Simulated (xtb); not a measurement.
# C2H5BBr− (SMILES C=C[BH2-]Br): GFN0-xTB (coordinate angle, coordinate atoms (8, 3, 9), force constant 0.5 in the program's units, held value 101.5 degree)

We compute a structure relaxation of C2H5BBr−. 

Program for the calculation: xtb 6.7.1.

5 further runs of the same task are left out: 5 set aside as unsound or not needed.

### Step 1. The system as given

C2H5BBr−: 9 atoms, total charge -1, spin state singlet. SMILES: `C=C[BH2-]Br`. The coordinates come from a GFN2-xTB relaxation. This is one conformer, not always the lowest. The run starts from this shape.

Bond lengths: C1–C2 1.324 Å, C2–B3 1.606 Å, B3–Br4 2.050 Å, C1–H5 1.083 Å, C1–H6 1.088 Å, C2–H7 1.092 Å, B3–H8 1.209 Å, B3–H9 1.210 Å. Some angles: C1–C2–B3 125.1°, C2–B3–Br4 108.6°, C1–C2–H7 116.2°, B3–C2–H7 118.7°, C2–C1–H5 121.2°, C2–C1–H6 123.9°, C2–B3–H8 112.0°, C2–B3–H9 111.9°, Br4–B3–H8 106.3°, Br4–B3–H9 106.1°.

### Step 2. A structure relaxation at GFN0-xTB (coordinate angle, coordinate atoms (8, 3, 9), force constant 0.5 in the program's units, held value 101.5 degree)

input.inp reads:

```
$constrain
   force constant=0.5
   angle: 8, 3, 9, 101.5
$end
```

mol.xyz reads:

```xyz
9

C      0.15832     1.42002    -0.48404
C      0.49847     0.17176    -0.20434
B     -0.48071    -0.93320     0.42748
Br     0.57906    -2.66627     0.70524
H     -0.84199     1.78620    -0.28955
H      0.83749     2.15061    -0.91722
H      1.52803    -0.11106    -0.43503
H     -0.88847    -0.60652     1.51818
H     -1.39021    -1.21154    -0.32071
```

Run with:

```
$ xtb -o --norestart --gfn0 --input input.inp -c -1 --parallel 1 -- mol.xyz > xtb.out 2> xtb.err
```

Log:

```text
* xtb version 6.7.1
   ID    Z sym.   atoms
    1    6 C      1, 2
    2    5 B      3
    3   35 Br     4
    4    1 H      5-9
constraining angle 8 3 9 to  101.5000000°, actual value:  111.4888354°

           -------------------------------------------------
          |                Calculation Setup                |
           -------------------------------------------------

          program call               : xtb -o --norestart --gfn0 --input input.inp -c -1 --parallel 1 -- mol.xyz
          coordinate file            : mol.xyz
          omp threads                :                     1

########################################################################
[WARNING] Please study the warnings concerning your input carefully
-1- prog_main_parseArguments: The use of '--gfn0' is discouraged, please use '--gfn 0' next time
########################################################################

           -------------------------------------------------
          |                 G F N 0 - x T B                 |
           -------------------------------------------------

      * Hamiltonian:
        H0-scaling (s, p, d)           2.000000    2.486800    2.270000
        zeta-weighting                 1.000000
      * Dispersion:
        s8                             2.850000
        a1                             0.800000
        a2                             4.600000
        s9                             0.000000
      * Repulsion:
        kExp                           1.500000
        rExp                           1.000000
      * Coulomb:
        alpha                          0.000000
        third order                    atomic
        anisotropic                    false
      * Polar bond correction:
        rad-shift                      0.053700
        strength                      -0.012900
        en-exp                         3.484700
        en-scale                       0.509700

          ...................................................
          :                      SETUP                      :
          :.................................................:
          :  # basis functions                  32          :
          :  # atomic orbitals                  31          :
          :  # shells                           19          :
          :  # electrons                        24          :
          :  electronic temp.          300.0000000     K    :
          :  accuracy                    1.0000000          :
          :  -> integral cutoff          0.2500000E+02      :
          :  -> integral neglect         0.1000000E-07      :
          ...................................................
  Checking positiv definite overlap ...  done.

         #    Occupation            Energy/Eh            Energy/eV
      -------------------------------------------------------------
         1        2.0000           -0.7287829             -19.8312
       ...           ...                  ...                  ...
         6        2.0000           -0.5103544             -13.8875
         7        2.0000           -0.4891356             -13.3101
         8        2.0000           -0.4512300             -12.2786
[... 8 lines of this table left out ...]
        17                         -0.0962699              -2.6196
       ...                                ...                  ...
        31                          0.4909549              13.3596
      -------------------------------------------------------------
                  HL-Gap            0.1568791 Eh            4.2689 eV
             Fermi-level            0.0000000 Eh            0.0000 eV

 EHT (total)                   0 d,  0 h,  0 min,  0.001 sec
 EHT setup                      ...        0 min,  0.000 sec (  2.656%)
 Coordination number            ...        0 min,  0.000 sec (  1.550%)
 EEQ model density              ...        0 min,  0.000 sec (  1.674%)
 D4 Dispersion                  ...        0 min,  0.000 sec (  7.261%)
 Integral evaluation            ...        0 min,  0.000 sec ( 27.174%)
 Cholesky factorization         ...        0 min,  0.000 sec (  1.138%)
 Zeroth order Hamiltonian       ...        0 min,  0.000 sec ( 13.692%)
 Gradient calculation           ...        0 min,  0.000 sec ( 39.425%)

         :::::::::::::::::::::::::::::::::::::::::::::::::::::
         ::                     SUMMARY                     ::
         :::::::::::::::::::::::::::::::::::::::::::::::::::::
         :: total energy             -13.411788667652 Eh    ::
         :: gradient norm              0.170614815723 Eh/a0 ::
         :: HOMO-LUMO gap              4.268896751255 eV    ::
         ::.................................................::
         :: H0 energy                -12.383976403669 Eh    ::
         :: repulsion energy           0.144210132670 Eh    ::
         :: electrostat energy        -1.172096453848 Eh    ::
         :: -> Gsolv                   0.000000000000 Eh    ::
         ::    -> Gsasa                0.000000000000 Eh    ::
         ::    -> Gshift               0.000000000000 Eh    ::
         :: dispersion energy         -0.002307055433 Eh    ::
         :: short-range corr.         -0.012815768066 Eh    ::
         :: add. restraining           0.015196880693 Eh    ::
         :: total charge              -1.000000000000 e     ::
         :::::::::::::::::::::::::::::::::::::::::::::::::::::

[... 26 lines left out ...]
          :   energy convergence         0.5000000E-05 Eh   :
          :   grad. convergence          0.1000000E-02 Eh/α :
[... 20 lines left out ...]
 * total energy  :   -13.4117887 Eh     change        0.0000000E+00 Eh
[... 8 lines left out ...]
 * total energy  :   -13.4258413 Eh     change       -0.1405266E-01 Eh
[... 8 lines left out ...]
 * total energy  :   -13.4205878 Eh     change        0.5253520E-02 Eh
[... 8 lines left out ...]
 * total energy  :   -13.4262788 Eh     change       -0.5690957E-02 Eh
[... 8 lines left out ...]
 * total energy  :   -13.4264015 Eh     change       -0.1227086E-03 Eh
[... 8 lines left out ...]
 * total energy  :   -13.4264332 Eh     change       -0.3176189E-04 Eh
[... 8 lines left out ...]
 * total energy  :   -13.4264596 Eh     change       -0.2631803E-04 Eh
[... 8 lines left out ...]
 * total energy  :   -13.4264734 Eh     change       -0.1384256E-04 Eh
[... 8 lines left out ...]
 * total energy  :   -13.4264841 Eh     change       -0.1075490E-04 Eh
[... 8 lines left out ...]
 * total energy  :   -13.4264896 Eh     change       -0.5491863E-05 Eh
[... 8 lines left out ...]
 * total energy  :   -13.4264906 Eh     change       -0.9367677E-06 Eh
[... 4 lines left out ...]
   *** GEOMETRY OPTIMIZATION CONVERGED AFTER 11 ITERATIONS ***
[... 2 lines left out ...]
 total energy gain   :        -0.0147019 Eh       -9.2256 kcal/mol
[... 15 lines left out ...]
 final structure:
[... 32 lines left out ...]
          |                Final Singlepoint                |
[... 31 lines left out ...]
 EHT (total)                   0 d,  0 h,  0 min,  0.001 sec
 EHT setup                      ...        0 min,  0.000 sec (  1.907%)
 Coordination number            ...        0 min,  0.000 sec (  0.820%)
 EEQ model density              ...        0 min,  0.000 sec (  1.356%)
 D4 Dispersion                  ...        0 min,  0.000 sec (  3.968%)
 Integral evaluation            ...        0 min,  0.000 sec ( 31.308%)
 Cholesky factorization         ...        0 min,  0.000 sec (  0.581%)
 Zeroth order Hamiltonian       ...        0 min,  0.000 sec ( 10.374%)
 Gradient calculation           ...        0 min,  0.000 sec ( 45.774%)

         :::::::::::::::::::::::::::::::::::::::::::::::::::::
         ::                     SUMMARY                     ::
         :::::::::::::::::::::::::::::::::::::::::::::::::::::
         :: total energy             -13.426490576716 Eh    ::
         :: gradient norm              0.000294952523 Eh/a0 ::
         :: HOMO-LUMO gap              4.245980514436 eV    ::
         ::.................................................::
         :: H0 energy                -12.380265888624 Eh    ::
         :: repulsion energy           0.141615140372 Eh    ::
         :: electrostat energy        -1.172875174139 Eh    ::
         :: -> Gsolv                   0.000000000000 Eh    ::
         ::    -> Gsasa                0.000000000000 Eh    ::
         ::    -> Gshift               0.000000000000 Eh    ::
         :: dispersion energy         -0.002303292846 Eh    ::
         :: short-range corr.         -0.012899364817 Eh    ::
         :: add. restraining           0.000238003338 Eh    ::
         :: total charge              -1.000000000000 e     ::
         :::::::::::::::::::::::::::::::::::::::::::::::::::::

           -------------------------------------------------
          |                Property Printout                |
           -------------------------------------------------

    * Orbital Energies and Occupations

         #    Occupation            Energy/Eh            Energy/eV
      -------------------------------------------------------------
         1        2.0000           -0.7286199             -19.8268
         2        2.0000           -0.6346772             -17.2704
         3        2.0000           -0.5928696             -16.1328
[... 19 lines of this table left out ...]
        23                         -0.0271695              -0.7393
       ...                                ...                  ...
        31                          0.4933944              13.4259
      -------------------------------------------------------------
                  HL-Gap            0.1560369 Eh            4.2460 eV
             Fermi-level            0.0000000 Eh            0.0000 eV

     #   Z          covCN         q      C6AA      α(0)
     1   6 C        2.832    -0.443    43.599    10.786
     2   6 C        2.814    -0.073    31.455     9.160
     3   5 B        3.562    -0.154    40.289    10.268
[... 5 lines of this table left out ...]
     9   1 H        0.918    -0.001     3.071     2.741

 Mol. C6AA /au·bohr⁶  :       1654.157597
 Mol. C8AA /au·bohr⁸  :      59900.547528
 Mol. α(0) /au        :         65.496840

Wiberg/Mayer (AO) data.
largest (>0.10) Wiberg bond orders for each atom

 ---------------------------------------------------------------------------
     #   Z sym  total        # sym  WBO       # sym  WBO       # sym  WBO
 ---------------------------------------------------------------------------
     1   6 C    3.992 --     2 C    2.000     5 H    0.976     6 H    0.975
     2   6 C    3.868 --     1 C    2.000     7 H    0.972     3 B    0.886
     3   5 B    3.246 --     2 C    0.886     8 H    0.835     9 H    0.835
                             4 Br   0.659
     4  35 Br   0.715 --     3 B    0.659
     5   1 H    0.989 --     1 C    0.976
     6   1 H    0.988 --     1 C    0.975
     7   1 H    0.994 --     2 C    0.972
     8   1 H    0.873 --     3 B    0.835
     9   1 H    0.874 --     3 B    0.835
 ---------------------------------------------------------------------------

Topologies differ in total number of bonds
Writing topology from bond orders to xtbtopo.mol

 dipole moment from electron density (au)
     X       Y       Z
   0.0774   3.1213  -1.0349  total (Debye):    8.361

           -------------------------------------------------
          |                Geometry Summary                 |
           -------------------------------------------------

      molecular mass/u    :      119.7757314
   center of mass at/Å    :        0.3981408      -1.7357819       0.4595774
  moments of inertia/u·Å² :        0.1831340E+02   0.3124182E+03   0.3270644E+03
rotational constants/cm⁻¹ :        0.9205078E+00   0.5395855E-01   0.5154225E-01

 * 7 selected distances

     #   Z          #   Z                                           value/Å
     1   6 C        2   6 C                                       1.3269466
     2   6 C        3   5 B                                       1.5814134 (max)
     1   6 C        5   1 H                                       1.0890494 (min)
     1   6 C        6   1 H                                       1.0907441
     2   6 C        7   1 H                                       1.0933828
     3   5 B        8   1 H                                       1.2149553
     3   5 B        9   1 H                                       1.2152620

 * 4 distinct bonds (by element types)

   Z      Z             #   av. dist./Å        max./Å        min./Å
   1 H    5 B           2     1.2151087     1.2152620     1.2149553
   1 H    6 C           3     1.0910588     1.0933828     1.0890494
   5 B    6 C           1     1.5814134     1.5814134     1.5814134
   6 C    6 C           1     1.3269466     1.3269466     1.3269466

optimized geometry written to: xtbopt.xyz

           -------------------------------------------------
          | TOTAL ENERGY              -13.426490576716 Eh   |
          | GRADIENT NORM               0.000294952523 Eh/α |
          | HOMO-LUMO GAP               4.245980514436 eV   |
           -------------------------------------------------

------------------------------------------------------------------------
------------------------------------------------------------------------
 total:
 * wall-time:     0 d,  0 h,  0 min,  0.018 sec
 *  cpu-time:     0 d,  0 h,  0 min,  0.018 sec
 * ratio c/w:     1.000 speedup
 SCF:
 * wall-time:     0 d,  0 h,  0 min,  0.001 sec
 *  cpu-time:     0 d,  0 h,  0 min,  0.001 sec
 * ratio c/w:     0.999 speedup
 ANC optimizer:
 * wall-time:     0 d,  0 h,  0 min,  0.011 sec
 *  cpu-time:     0 d,  0 h,  0 min,  0.011 sec
 * ratio c/w:     1.000 speedup
```

Standard error:

```text
normal termination of xtb
```

It took 0.029 s on 1 thread of AMD EPYC 9R45 (Zen 5), shared host.

Steps, from the record of the run:

```csv
step,energy from the first frame kept (eV)
0,0.0000
1,-0.3824
2,-0.2394
3,-0.3943
4,-0.3976
5,-0.3985
6,-0.3992
7,-0.3996
8,-0.3999
9,-0.4000
10,-0.4001
```

After the run. Bond lengths: C1–C2 1.327 Å, C2–B3 1.581 Å, B3–Br4 2.100 Å, C1–H5 1.089 Å, C1–H6 1.091 Å, C2–H7 1.093 Å, B3–H8 1.215 Å, B3–H9 1.215 Å. Some angles: C1–C2–B3 124.0°, C2–B3–Br4 111.9°, C1–C2–H7 117.5°, B3–C2–H7 118.6°, C2–C1–H5 120.8°, C2–C1–H6 124.0°, C2–B3–H8 113.2°, C2–B3–H9 113.0°, Br4–B3–H8 107.8°, Br4–B3–H9 107.7°.

### Step 3. Results

At GFN0-xTB (coordinate angle, coordinate atoms (8, 3, 9), force constant 0.5 in the program's units, held value 101.5 degree):

| quantity | value |
| --- | --- |
| total energy at the end | -13.42649 Eh |
| HOMO energy | -11.27 eV |
| LUMO energy | -7.02 eV |
| HOMO–LUMO gap | 4.25 eV |
| dispersion energy | -6.05 kJ/mol |
| mean polarisability (D4 model) | 65.5 bohr³ |

What this shows: At the final geometry: Bond lengths: C1–C2 1.327 Å, C2–B3 1.581 Å, B3–Br4 2.100 Å, C1–H5 1.089 Å, C1–H6 1.091 Å, C2–H7 1.093 Å, B3–H8 1.215 Å, B3–H9 1.215 Å. Some angles: C1–C2–B3 124.0°, C2–B3–Br4 111.9°, C1–C2–H7 117.5°, B3–C2–H7 118.6°, C2–C1–H5 120.8°, C2–C1–H6 124.0°, C2–B3–H8 113.2°, C2–B3–H9 113.0°, Br4–B3–H8 107.8°, Br4–B3–H9 107.7°.
